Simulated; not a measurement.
This script makes vertical energies of changing the electron count of CH3BCl2O, SMILES COB(Cl)Cl with the Python package of the program (0.2.0).

`ip_ch3bcl2o.py`:
```python
# -*- coding: utf-8 -*-
"""Removing and adding an electron on CH3BCl2O at fixed geometry."""

import dft as az


def single_point(molecule, charge=0, unpaired=0):
    calc = (
        molecule.calculation()
        .basis(gaussian="def2-SVPD")
        .functional("pbe")
    )
    if charge:
        calc = calc.charge(charge)
    if unpaired:
        calc = calc.spin("collinear", total=unpaired)
    return calc.run().report["free_energy_ev"]

geometry_ang = [
    ("C", [-0.1108, -0.7154, 0.8675]),
    ("O", [0.8188, -0.4171, -0.1208]),
    ("B", [0.305, 0.6625, -1.0149]),
    ("Cl", [-0.5037, 0.2556, -2.5505]),
    ("Cl", [0.7611, 2.4106, -0.6486]),
    ("H", [0.209, -1.4651, 1.5164]),
    ("H", [-0.3151, 0.2232, 1.5037]),
    ("H", [-1.0721, -1.0114, 0.3914]),
]
ch3bcl2o = az.Crystal.molecule()
for symbol, xyz in geometry_ang:
    ch3bcl2o = ch3bcl2o.atom(symbol, xyz)

# delta-SCF style differences, no relaxation
parent = single_point(ch3bcl2o, 0, 0)
cation = single_point(ch3bcl2o, 1, 1)
print(f"E(N)   = {parent:.5f} eV")
print(f"E(N-1) = {cation:.5f} eV  (1 unpaired)")
print(f"vertical ionisation energy {cation - parent:.3f} eV")
anion = single_point(ch3bcl2o, -1, 1)
print(f"E(N+1) = {anion:.5f} eV  (1 unpaired)")
print(f"vertical electron affinity {parent - anion:.3f} eV" + ("" if anion < parent else " (unbound in this basis)"))
print(f"fundamental gap IP - EA = {cation + anion - 2 * parent:.3f} eV")
```

What does it cost to change the electron count at this fixed geometry?

At this unrelaxed geometry removing an electron costs 10.08 eV and adding one releases 0.03 eV.

What the script printed:

Output of `python ip_ch3bcl2o.py`:
```text
E(N)   = -28831.99652 eV
E(N-1) = -28821.91593 eV  (1 unpaired)
vertical ionisation energy 10.081 eV
E(N+1) = -28832.02702 eV  (1 unpaired)
vertical electron affinity 0.030 eV
fundamental gap IP - EA = 10.050 eV
```

What to keep in mind:
- Total energies depend on the basis set; only differences at equal settings carry meaning.
- The geometry is a force-field or estimated start, not a minimum of this method, and the basis set is short of its limit. All parts are taken at fixed geometry, without zero-point energy. At an unrelaxed start these energies can be a whole eV from those at the minimum, and a small affinity can change sign.
- It ran for 24 s on 1 thread of Intel(R) Xeon(R) Platinum 8375C CPU @ 2.90GHz (Ice Lake), on a shared host, peak memory 0.34 GiB.

(A comment or docstring line of the script was reworded after the run, the code is as it ran; lines on the test bed's own set-up are left out of the output.)
